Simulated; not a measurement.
**RbP2: a trial structure relaxed**

Where does this trial cell of RbP2 go when cell and atoms are let free?

Computed with an electronic-structure code (DFT PBE, scalar-relativistic, plane waves, PAW, unless a step's input says otherwise).

**1. Starting point**

The structure is trigonal, space group R-3m (No. 166). Conventional cell: a = 5.145 Å, b = 5.145 Å, c = 12.820 Å, α = 90.00°, β = 90.00°, γ = 120.00°. Rb (site symmetry -3m) is surrounded by 6 P at 3.02 Å. Around P (site symmetry 3m) lie 3 Rb at 3.02 Å.

As a file:

```cif
data_structure
_symmetry_space_group_name_H-M 'P 1'
_symmetry_Int_Tables_number 1
_cell_length_a 5.2044
_cell_length_b 5.2044
_cell_length_c 5.2044
_cell_angle_alpha 59.249
_cell_angle_beta 59.249
_cell_angle_gamma 59.249
_cell_volume 97.98
loop_
_atom_site_label
_atom_site_type_symbol
_atom_site_fract_x
_atom_site_fract_y
_atom_site_fract_z
_atom_site_occupancy
Rb1 Rb 0.00000 0.00000 0.00000 1
P1 P 0.37602 0.37602 0.37602 1
P2 P 0.62398 0.62398 0.62398 1
```

The cell is invented: random cell by space group and Wyckoff sites (R-3m, No. 166). The dimensions are guesses.

**2. The guess as it stands, on a coarse mesh**

Input file input.yaml:

```yaml
crystal:
  lattice:
    - [2.57263718, 1.48531277, 4.27335378]
    - [-2.57263718, 1.48531277, 4.27335378]
    - [0.0, -2.97062554, 4.27335378]
  atoms:
    - { symbol: Rb, position: [0.0, 0.0, 0.0] }
    - { symbol: P, position: [0.37601628, 0.37601628, 0.37601628] }
    - { symbol: P, position: [0.62398372, 0.62398372, 0.62398372] }
basis:
  ecutwfc: 420
kpoints:
  mp_grid: { grid: [6, 6, 6] }
hamiltonian:
  xc: pbe
scf:
  occupations: { method: gaussian, width: 0.1 }
  lower_state_search: "off"
output:
  forces: true
  stress: true
  eigenvalues: true
```

The run is started by

```bash
> dft run input.yaml --threads 1 --pin off --max-ram 2048MiB --backend cpu --events-out ev --progress --plain --runs-dir out
```

What it wrote, cut to the lines that bear on the results:

```text
Warning: RAYON_NUM_THREADS=1 ignored (pool sized by the plan → 1); use --threads N
[...]
Pseudopotentials: kind: paw
Pseudopotential: Rb, paw, valence charge 9, recommended cutoff 420 eV (normal), Rb.paw
Pseudopotential: P, paw, valence charge 5, recommended cutoff 420 eV (normal), P.paw
Functional definition: PBE
[...]
Crystal: 3 atoms, lattice volume = 97.975 Å³
Basis set: ecut = 420 eV, 1929 PW (Γ), exchange–correlation on 72×72×72 points (8 copies of the dense FFT grid, shifted against one another)
Bands: 14, of which v1, the nominal top of the filled ones, is band 10 counted from 1 (9 counted from 0)
Symmetry: 12 space group operations
Space group: R-3m (ITA 166), of the structure as read, at distance tolerance 4.6e-5 Å
k-points: 32 of 216
[...]
SCF iter   1: F=—  HF=-4775.692498 eV  |F-HF|=—  |Δ(HF+E_count)|=         —  Δρ=1.18e-3  dr2=1.19e-3  ethr=1.77e-3  ⟨swp⟩=8.8  Hψ=3153  notcnv=0
[...]
SCF iter   6: F=-4775.693666 eV  HF=-4775.693666 eV  |F-HF|=1.01e-9  |Δ(HF+E_count)|=   1.03e-8  Δρ=1.68e-6  dr2=4.49e-9  ethr=5.26e-10  ⟨swp⟩=8.6  Hψ=2481  notcnv=0
[...]
SCF converged after 6 iterations
Free energy (F): -4775.693666 eV
[...]
E sigma→0 (E₀):  -4775.687519 eV
Entropy (-TS):   -0.012294 eV (-4.098 meV/atom)
Fermi energy:    3.761974 eV
[...]
--- Forces (eV/Å), atoms counted from 1 ---
  atom   1  Rb     0.00000000     0.00000000    -0.00000000
  atom   2  P     -0.00000000     0.00000000     0.37230680
  atom   3  P      0.00000000    -0.00000000    -0.37230680
[...]
--- Stress (GPa, compression-positive) ---
        3.935737      -0.000000       0.000000
       -0.000000       3.935737       0.000000
        0.000000       0.000000      -6.958018
  P = ⅓ Tr σ = 0.3045 GPa (3.045 kbar)
--- Band table (eV; the first three rows and the last of 32) ---
  k-point 0: bands = ["-22.6379", "-6.9936", "-6.9936", "-6.8327", "-6.7051", "-3.8656", "1.5240", "1.5240", "2.2110", "3.8730", "4.3677", "4.3677", "7.1512", "8.9996"]
[...]
```

Run time: 4.8 s. Hardware: 1 thread of Arm Neoverse N1, shared host; peak memory 0.34 GiB.

From the probe: pressure 0.3 GPa, largest force 0.37 eV/Å, gap on this mesh none (metal). A guess like this is first relaxed loosely on the coarse mesh.

**3. A loose first relaxation**

input.yaml: that of step 2 with these lines changed.

```diff
@@ -22 +22,6 @@
   eigenvalues: true
+relax:
+  adjacent_minimum: "off"
+  f_tol: 0.04
+  max_steps: 70
+  cell: { stress_tol: 0.4 }
```

The run is started by

```bash
> dft run input.yaml --threads 1 --pin off --max-ram 2048MiB --backend cpu --events-out ev --progress --plain --runs-dir out
```

What it wrote:

```text
Warning: RAYON_NUM_THREADS=1 ignored (pool sized by the plan → 1); use --threads N
Engine: dft, aarch64-unknown-linux-gnu
Pseudopotentials: kind: paw
Pseudopotential: Rb, paw, valence charge 9, recommended cutoff 420 eV (normal), Rb.paw
Pseudopotential: P, paw, valence charge 5, recommended cutoff 420 eV (normal), P.paw
Functional definition: PBE
  parameter kappa = 0.804
  parameter beta = 0.06672455060314922
  exchange = pbe_x(kappa = kappa, mu = beta*pi^2/3)
  correlation = pbe_c(beta = beta)
Crystal: 3 atoms, lattice volume = 97.975 Å³
Basis set: ecut = 420 eV, 1929 PW (Γ), exchange–correlation on 72×72×72 points (8 copies of the dense FFT grid, shifted against one another)
Bands: 14, of which v1, the nominal top of the filled ones, is band 10 counted from 1 (9 counted from 0)
Symmetry: 12 space group operations
Space group: R-3m (ITA 166), of the structure as read, at distance tolerance 4.6e-5 Å
k-points: 32 of 216
Non-local potential: Rb, projectors of the file, l = 0: 3, l = 1: 2, l = 2: 2
Non-local potential: P, projectors of the file, l = 0: 2, l = 1: 2, l = 2: 2
PAW form: soft (Blöchl's): semilocal exchange-correlation on the pseudo side does not see the compensation charge
PAW one-centre angular grid: Rb, 110 points (default); XC on 64 Gauss nodes
PAW one-centre angular grid: P, 110 points (default); XC on 64 Gauss nodes
Initial density: superposition of atomic densities (neutral atoms: chi_scale 0, normalization atom), corrected by the library's trained network
Initial wavefunctions: pseudopotential atomic-orbital guess
Functional: x = pbe(κ = 0.804, μ = 0.2195149727645171), c = pbe(β = 0.06672455060314922)
SCF iter   1: F=—  HF=-4775.692498 eV  |F-HF|=—  |Δ(HF+E_count)|=         —  Δρ=1.18e-3  dr2=1.19e-3  ethr=1.77e-3  ⟨swp⟩=8.8  Hψ=3153  notcnv=0
preconditioner: auto → LDOS  [metal: Δε(μ)=0.044 eV  Ē_g=9.218 eV  σ=0.100 eV  W_gap=0.24  n_scr=14 (ndim 8)  ℏωp=15.5 eV  f_vac=0.060  D(μ)=2.46/eV (n_scr^D=14)  β→1.0]
SCF iter   2: F=—  HF=-4775.693648 eV  |F-HF|=—  |Δ(HF+E_count)|=   1.15e-3  Δρ=3.47e-4  dr2=1.55e-4  ethr=6.25e-6  ⟨swp⟩=3.1  Hψ=1256  notcnv=0
SCF iter   3: F=—  HF=-4775.693660 eV  |F-HF|=—  |Δ(HF+E_count)|=   1.11e-5  Δρ=1.38e-4  dr2=2.43e-5  ethr=8.15e-7  ⟨swp⟩=3.0  Hψ=831  notcnv=0
SCF iter   4: F=—  HF=-4775.693666 eV  |F-HF|=—  |Δ(HF+E_count)|=   6.73e-6  Δρ=4.57e-5  dr2=2.31e-6  ethr=1.28e-7  ⟨swp⟩=2.0  Hψ=557  notcnv=0
SCF iter   5: F=—  HF=-4775.693667 eV  |F-HF|=—  |Δ(HF+E_count)|=   1.27e-7  Δρ=1.08e-5  dr2=1.63e-7  ethr=1.22e-8  ⟨swp⟩=3.0  Hψ=774  notcnv=0
SCF iter   6: F=-4775.693666 eV  HF=-4775.693666 eV  |F-HF|=1.01e-9  |Δ(HF+E_count)|=   1.03e-8  Δρ=1.68e-6  dr2=4.49e-9  ethr=5.26e-10  ⟨swp⟩=8.6  Hψ=2481  notcnv=0
SCF 1 converged in 6 iterations: F = -4775.693666 eV  dr2 = 4.49e-9
relax step   1: F+E_penalty+E_count = -4775.69366649 eV  Δ(F+E_penalty+E_count) = +0.000e0 eV  max|allowed force component| = 3.723e-1 eV/Å  Δτ_max = 0.0000 Å  P = +0.304 GPa  Ω = 97.975 Å³  (6 SCF iters, dr2 threshold 1.00e-7 eV, accepted)
Crystal: 3 atoms, lattice volume = 96.908 Å³
Basis set: ecut = 420 eV, 1885 PW (Γ), exchange–correlation on 72×72×72 points (8 copies of the dense FFT grid, shifted against one another)
Initial density: handed on by an earlier stage of this run
Initial wavefunctions: those handed on with the density
iter 1 solved again at ethr=4.65e-5 eV; its pass at ethr=3.10e-3 eV (dr2=8.83e-3 eV) is discarded
SCF iter   1: F=—  HF=-4776.084671 eV  |F-HF|=—  |Δ(HF+E_count)|=         —  Δρ=3.35e-3  dr2=8.57e-3  ethr=4.65e-5  ⟨swp⟩=2.4  Hψ=3988  notcnv=0
preconditioner: auto → LDOS  [metal: Δε(μ)=0.013 eV  Ē_g=9.261 eV  σ=0.100 eV  W_gap=0.07  n_scr=14 (ndim 8)  ℏωp=15.6 eV  f_vac=0.022  D(μ)=3.32/eV (n_scr^D=26)  β→1.0]
SCF iter   2: F=—  HF=-4776.084515 eV  |F-HF|=—  |Δ(HF+E_count)|=   1.56e-4  Δρ=8.99e-4  dr2=1.75e-3  ethr=4.51e-5  ⟨swp⟩=2.1  Hψ=599  notcnv=0
SCF iter   3: F=—  HF=-4776.084028 eV  |F-HF|=—  |Δ(HF+E_count)|=   4.86e-4  Δρ=4.75e-4  dr2=2.26e-4  ethr=9.23e-6  ⟨swp⟩=2.1  Hψ=605  notcnv=0
SCF iter   4: F=—  HF=-4776.084069 eV  |F-HF|=—  |Δ(HF+E_count)|=   4.07e-5  Δρ=1.31e-4  dr2=1.59e-5  ethr=1.19e-6  ⟨swp⟩=2.1  Hψ=581  notcnv=0
SCF iter   5: F=—  HF=-4776.084076 eV  |F-HF|=—  |Δ(HF+E_count)|=   6.96e-6  Δρ=3.03e-5  dr2=9.32e-7  ethr=8.37e-8  ⟨swp⟩=2.5  Hψ=659  notcnv=0
SCF iter   6: F=-4776.084076 eV  HF=-4776.084077 eV  |F-HF|=6.91e-9  |Δ(HF+E_count)|=   3.87e-7  Δρ=3.91e-6  dr2=2.69e-8  ethr=1.58e-9  ⟨swp⟩=8.8  Hψ=2603  notcnv=0
SCF 2 converged in 6 iterations: F = -4776.084076 eV  dr2 = 2.69e-8
relax step   2: F+E_penalty+E_count = -4776.08407650 eV  Δ(F+E_penalty+E_count) = -3.904e-1 eV  max|allowed force component| = 1.147e0 eV/Å  Δτ_max = 0.0321 Å  P = -0.867 GPa  Ω = 96.908 Å³  energy of the carried Pulay correction = +4.319e-5 eV  (6 SCF iters, dr2 threshold 3.00e-7 eV, accepted)
Crystal: 3 atoms, lattice volume = 94.340 Å³
Basis set: ecut = 420 eV, 1861 PW (Γ), exchange–correlation on 72×72×72 points (8 copies of the dense FFT grid, shifted against one another)
iter 1 solved again at ethr=6.97e-5 eV; its pass at ethr=3.10e-3 eV (dr2=1.32e-2 eV) is discarded
SCF iter   1: F=—  HF=-4776.902411 eV  |F-HF|=—  |Δ(HF+E_count)|=         —  Δρ=3.87e-3  dr2=1.36e-2  ethr=6.97e-5  ⟨swp⟩=2.0  Hψ=3960  notcnv=0
preconditioner: auto → Kerker (q_TF=auto, 2.089 Å⁻¹)  [metal: Δε(μ)=0.022 eV  Ē_g=9.514 eV  σ=0.100 eV  W_gap=0.12  n_scr=14 (ndim 8)  ℏωp=15.8 eV  f_vac=0.007  D(μ)=3.67/eV (n_scr^D=26)]
SCF iter   2: F=—  HF=-4776.902583 eV  |F-HF|=—  |Δ(HF+E_count)|=   1.72e-4  Δρ=2.45e-3  dr2=6.20e-3  ethr=6.97e-5  ⟨swp⟩=1.0  Hψ=451  notcnv=0
SCF iter   3: F=—  HF=-4776.903117 eV  |F-HF|=—  |Δ(HF+E_count)|=   5.34e-4  Δρ=2.85e-4  dr2=1.00e-4  ethr=3.26e-5  ⟨swp⟩=2.4  Hψ=634  notcnv=0
SCF iter   4: F=—  HF=-4776.903255 eV  |F-HF|=—  |Δ(HF+E_count)|=   1.38e-4  Δρ=7.60e-5  dr2=8.90e-6  ethr=5.28e-7  ⟨swp⟩=2.8  Hψ=792  notcnv=0
SCF iter   5: F=—  HF=-4776.903270 eV  |F-HF|=—  |Δ(HF+E_count)|=   1.53e-5  Δρ=1.97e-5  dr2=6.99e-7  ethr=4.68e-8  ⟨swp⟩=2.2  Hψ=725  notcnv=0
SCF iter   6: F=-4776.903271 eV  HF=-4776.903271 eV  |F-HF|=5.39e-8  |Δ(HF+E_count)|=   6.94e-7  Δρ=5.75e-6  dr2=8.10e-8  ethr=1.58e-9  ⟨swp⟩=9.5  Hψ=2696  notcnv=0
SCF 3 converged in 6 iterations: F = -4776.903271 eV  dr2 = 8.10e-8
relax step   3: F+E_penalty+E_count = -4776.90327104 eV  Δ(F+E_penalty+E_count) = -8.192e-1 eV  max|allowed force component| = 2.630e0 eV/Å  Δτ_max = 0.1124 Å  P = -1.810 GPa  Ω = 94.340 Å³  energy of the carried Pulay correction = +1.491e-4 eV  (6 SCF iters, dr2 threshold 3.00e-7 eV, accepted)
[... from here on, the SCF cycles and remarks between the steps are left out ...]
relax step   4: F+E_penalty+E_count = -4778.24596254 eV  Δ(F+E_penalty+E_count) = -1.343e0 eV  max|allowed force component| = 2.650e0 eV/Å  Δτ_max = 0.1949 Å  P = -0.561 GPa  Ω = 92.946 Å³  energy of the carried Pulay correction = +2.078e-4 eV  (6 SCF iters, dr2 threshold 3.00e-7 eV, accepted)
relax step   5: F+E_penalty+E_count = -4778.00562439 eV  Δ(F+E_penalty+E_count) = +2.403e-1 eV  max|allowed force component| = 7.078e0 eV/Å  Δτ_max = 0.1916 Å  P = +9.726 GPa  Ω = 92.327 Å³  energy of the carried Pulay correction = +2.342e-4 eV  (7 SCF iters, dr2 threshold 3.00e-7 eV, rejected (line search))
relax step   6: F+E_penalty+E_count = -4778.58845572 eV  Δ(F+E_penalty+E_count) = -3.425e-1 eV  max|allowed force component| = 1.405e0 eV/Å  Δτ_max = 0.0323 Å  P = +0.240 GPa  Ω = 94.784 Å³  energy of the carried Pulay correction = +1.306e-4 eV  (8 SCF iters, accepted)
relax step   7: F+E_penalty+E_count = -4778.71289986 eV  Δ(F+E_penalty+E_count) = -1.244e-1 eV  max|allowed force component| = 8.322e-1 eV/Å  Δτ_max = 0.0347 Å  P = +1.953 GPa  Ω = 96.817 Å³  energy of the carried Pulay correction = +4.692e-5 eV  (6 SCF iters, dr2 threshold 3.00e-7 eV, accepted)
relax step   8: F+E_penalty+E_count = -4778.80217123 eV  Δ(F+E_penalty+E_count) = -8.927e-2 eV  max|allowed force component| = 4.503e-1 eV/Å  Δτ_max = 0.0547 Å  P = +0.481 GPa  Ω = 99.852 Å³  energy of the carried Pulay correction = -7.485e-5 eV  (6 SCF iters, dr2 threshold 3.00e-7 eV, accepted)
relax step   9: F+E_penalty+E_count = -4778.85731034 eV  Δ(F+E_penalty+E_count) = -5.514e-2 eV  max|allowed force component| = 4.008e-1 eV/Å  Δτ_max = 0.0817 Å  P = -0.103 GPa  Ω = 98.895 Å³  energy of the carried Pulay correction = -3.687e-5 eV  (6 SCF iters, dr2 threshold 3.00e-7 eV, accepted)
relax step  10: F+E_penalty+E_count = -4778.87186644 eV  Δ(F+E_penalty+E_count) = -1.456e-2 eV  max|allowed force component| = 4.133e-1 eV/Å  Δτ_max = 0.0875 Å  P = +0.169 GPa  Ω = 94.866 Å³  energy of the carried Pulay correction = +1.272e-4 eV  (6 SCF iters, dr2 threshold 3.00e-7 eV, accepted)
relax step  11: F+E_penalty+E_count = -4778.88186354 eV  Δ(F+E_penalty+E_count) = -9.997e-3 eV  max|allowed force component| = 2.934e-2 eV/Å  Δτ_max = 0.0054 Å  P = -0.064 GPa  Ω = 93.563 Å³  energy of the carried Pulay correction = +1.817e-4 eV  (6 SCF iters, dr2 threshold 3.00e-7 eV, accepted)
Basis set: ecut = 420 eV, 1805 PW (Γ), exchange–correlation on 64×64×64 points (8 copies of the dense FFT grid, shifted against one another)
Initial wavefunctions: pseudopotential atomic-orbital guess (no wavefunctions were taken with the density)
iter 1 solved again at ethr=3.71e-7 eV; its pass at ethr=3.10e-3 eV (dr2=7.05e-5 eV) is discarded
SCF iter   1: F=—  HF=-4778.895335 eV  |F-HF|=—  |Δ(HF+E_count)|=         —  Δρ=3.82e-4  dr2=1.69e-5  ethr=3.71e-7  ⟨swp⟩=4.5  Hψ=4490  notcnv=0
preconditioner: auto → Kerker (q_TF=auto, 2.092 Å⁻¹)  [metal: Δε(μ)=0.036 eV  Ē_g=10.458 eV  σ=0.100 eV  W_gap=0.20  n_scr=14 (ndim 8)  ℏωp=15.8 eV  f_vac=0.000  D(μ)=2.00/eV (n_scr^D=12)]
SCF iter   2: F=—  HF=-4778.895449 eV  |F-HF|=—  |Δ(HF+E_count)|=   1.14e-4  Δρ=2.06e-4  dr2=5.12e-6  ethr=8.87e-8  ⟨swp⟩=2.0  Hψ=720  notcnv=0
SCF iter   3: F=—  HF=-4778.895493 eV  |F-HF|=—  |Δ(HF+E_count)|=   4.39e-5  Δρ=6.55e-6  dr2=2.65e-8  ethr=2.69e-8  ⟨swp⟩=2.0  Hψ=734  notcnv=0
SCF iter   4: F=—  HF=-4778.895493 eV  |F-HF|=—  |Δ(HF+E_count)|=   2.46e-7  Δρ=1.40e-6  dr2=3.70e-9  ethr=1.01e-11  ⟨swp⟩=11.1  Hψ=3234  notcnv=0
SCF iter   5: F=-4778.895493 eV  HF=-4778.895493 eV  |F-HF|=2.20e-10  |Δ(HF+E_count)|=   1.80e-9  Δρ=5.61e-7  dr2=6.20e-10  ethr=1.01e-11  ⟨swp⟩=4.9  Hψ=1509  notcnv=0
SCF 12 converged in 5 iterations: F = -4778.895493 eV  dr2 = 6.20e-10
relax step  12: F+E_penalty+E_count = -4778.89549334 eV  Δ(F+E_penalty+E_count) = -1.363e-2 eV  max|allowed force component| = 2.833e-2 eV/Å  Δτ_max = 0.0000 Å  P = +0.128 GPa  Ω = 93.563 Å³  stress off target by 2.63e-1 GPa  SCF on the basis re-selected at this cell (its energy is not comparable with the rows above)  (5 SCF iters)
basis re-selected at this cell: Δ(F+E_penalty+E_count) = -1.363e-2 eV, ΔP = +0.192 GPa vs the last step (what re-selecting the basis moved, of the pressure what is left beyond the Pulay correction that the steps carried, after the strain that the cell walked since its last selection, with what the two solves' SCF thresholds leave and, on support functions, any second-order correction that the steps lacked; it is no measure of the basis error at this ecutwfc). The dense FFT grid was sized anew with the basis: this SCF ran on 32×32×32 points, the steps before it on 36×36×36, so part of this shift can come from that change (see relax.cell in the input reference). This SCF's stress stands 2.63e-1 GPa from its target on what of the cell is left free (relax.cell.stress_tol is 4.00e-1 GPa) and its largest allowed force component is 2.83e-2 eV/Å (relax.f_tol is 4.00e-2 eV/Å): within both
SCF converged after 5 iterations
Free energy (F): -4778.895493 eV
Harris-Foulkes:  -4778.895493 eV  (|F-HF|=2.20e-10)
Internal energy: -4778.885491 eV  (E = F + TS)
E sigma→0 (E₀):  -4778.890492 eV
Entropy (-TS):   -0.010003 eV (-3.334 meV/atom)
Fermi energy:    4.686382 eV
--- Per-component energies (eV) ---
  E_band       = -91.623527
  E_kinetic    = 329.549225
  E_local      = -705.450124  (includes V_loc(G=0)·N_el)
  E_nonlocal   = 241.431964
  E_hartree    = 175.166130
  E_xc         = -251.399338
  E_vxc        = -255.434019  (∫ρ·V_xc dr)
  E_paw        = -3756.709808  (= ΣΔE_a)
  E_vpaw       = -52.052859  (= ΣTr[D̂ρ^β])
  E_aug_tail   = 0.000006  (compensation charges beyond the density's cutoff)
  E_ewald      = -811.473544
  E_smearing   = -0.010003  (= −TS)
  E_closure    = 0.000000  (closes the sum)
  Σ components = -4778.895493   (vs F -4778.895493, Δ=0.00e0)
--- Forces (eV/Å), atoms counted from 1 ---
  atom   1  Rb     0.00000000    -0.00000000    -0.00000000
  atom   2  P      0.00000000     0.00000000     0.02833140
  atom   3  P     -0.00000000    -0.00000000    -0.02833140
  max |Σ_I F_I| component: 9.25e-17 eV/Å
--- Stress (GPa, compression-positive) ---
        0.262635      -0.000000      -0.000000
       -0.000000       0.262635       0.000000
        0.000000       0.000000      -0.141530
  P = ⅓ Tr σ = 0.1279 GPa (1.279 kbar)
--- Band table (eV; the first three rows and the last of 32) ---
  k-point 0: bands = ["-22.5953", "-7.8380", "-6.6920", "-6.6920", "-6.6887", "-2.1687", "1.1429", "2.6975", "2.6975", "3.8608", "3.8608", "8.6746", "9.0321", "9.3281"]
  k-point 1: bands = ["-22.5939", "-7.8610", "-6.6880", "-6.6876", "-6.6359", "-2.3368", "1.1350", "2.3619", "2.6902", "3.9347", "4.5130", "8.1757", "8.9653", "9.2873"]
  k-point 2: bands = ["-22.5909", "-7.9071", "-6.6830", "-6.6801", "-6.5155", "-2.6727", "1.2147", "1.9161", "2.6746", "4.0955", "5.4814", "7.8606", "8.4685", "9.8225"]
  k-point 31: bands = ["-22.5794", "-7.3134", "-6.8101", "-6.7681", "-6.7681", "-3.4850", "1.0912", "1.0912", "1.8646", "5.9752", "5.9752", "8.9931", "9.8267", "11.0815"]
--- Relaxed structure (11 steps of the walk, 10 accepted, 1 SCFs on fresh bases) ---
  F+E_penalty+E_count = -4778.89549334 eV   max|allowed force component| = 2.833e-2 eV/Å   (the final SCF, on the basis selected at the relaxed cell)
  cell:  # Å, volume = 93.5632 Å³
    - [2.975553205229328, 1.717936444027206, 3.0505568590411367]
    - [-2.975553205229328, 1.717936444027206, 3.0505568590411367]
    - [-4.096882435284259e-17, -3.435872888054412, 3.0505568590411367]
  atoms:
    - { symbol: Rb, position: [-1.0825055699627764e-18, -1.0825055699627756e-18, -1.0825055699627764e-18] }
    - { symbol: P, position: [0.39066670910841794, 0.39066670910841794, 0.39066670910841794] }
    - { symbol: P, position: [0.6093332908915818, 0.6093332908915818, 0.6093332908915818] }
```

Run time: 69 s. Hardware: 1 thread of Arm Neoverse N1, shared host; peak memory 0.36 GiB.

Relaxation path:

```
step  E - E(step 1) (eV/cell)  largest force component (eV/Å)  pressure (GPa)  volume (Å³)
   1                   0.0000                          0.3723            0.30        97.98
   2                  -0.3904                          1.1474           -0.87        96.91
   3                  -1.2096                          2.6299           -1.81        94.34
   4                  -2.5523                          2.6499           -0.56        92.95
   5                  -2.3120                          7.0785            9.73        92.33
   6                  -2.8948                          1.4052            0.24        94.78
   7                  -3.0192                          0.8322            1.95        96.82
   8                  -3.1085                          0.4503            0.48        99.85
   9                  -3.1636                          0.4008           -0.10        98.90
  10                  -3.1782                          0.4133            0.17        94.87
  11                  -3.1882                          0.0293           -0.06        93.56
  12                  -3.2018                          0.0283            0.13        93.56
```

Step 1 is the start. Step 12 repeats the geometry before it on a plane-wave basis chosen anew for that cell, so its energy need not be comparable with the rows above. Step 5 was tried and not accepted.

Lengths and angles in the start's conventional setting:

|  | before | after | change |
| --- | --- | --- | --- |
| a (Å) | 5.145 | 5.951 | +15.7 % |
| b (Å) | 5.145 | 5.951 | +15.7 % |
| c (Å) | 12.820 | 9.152 | -28.6 % |
| volume (Å³/atom) | 32.66 | 31.19 | -4.5 % |
| shortest distance (Å) | 3.021 | 2.001 | -33.7 % |
| space group (0.01 Å) | R-3m | R-3m | same |

The run keeps the 12 symmetry operations of the start, so it could not have lowered the symmetry.

(Continued in part 2 of 2.)
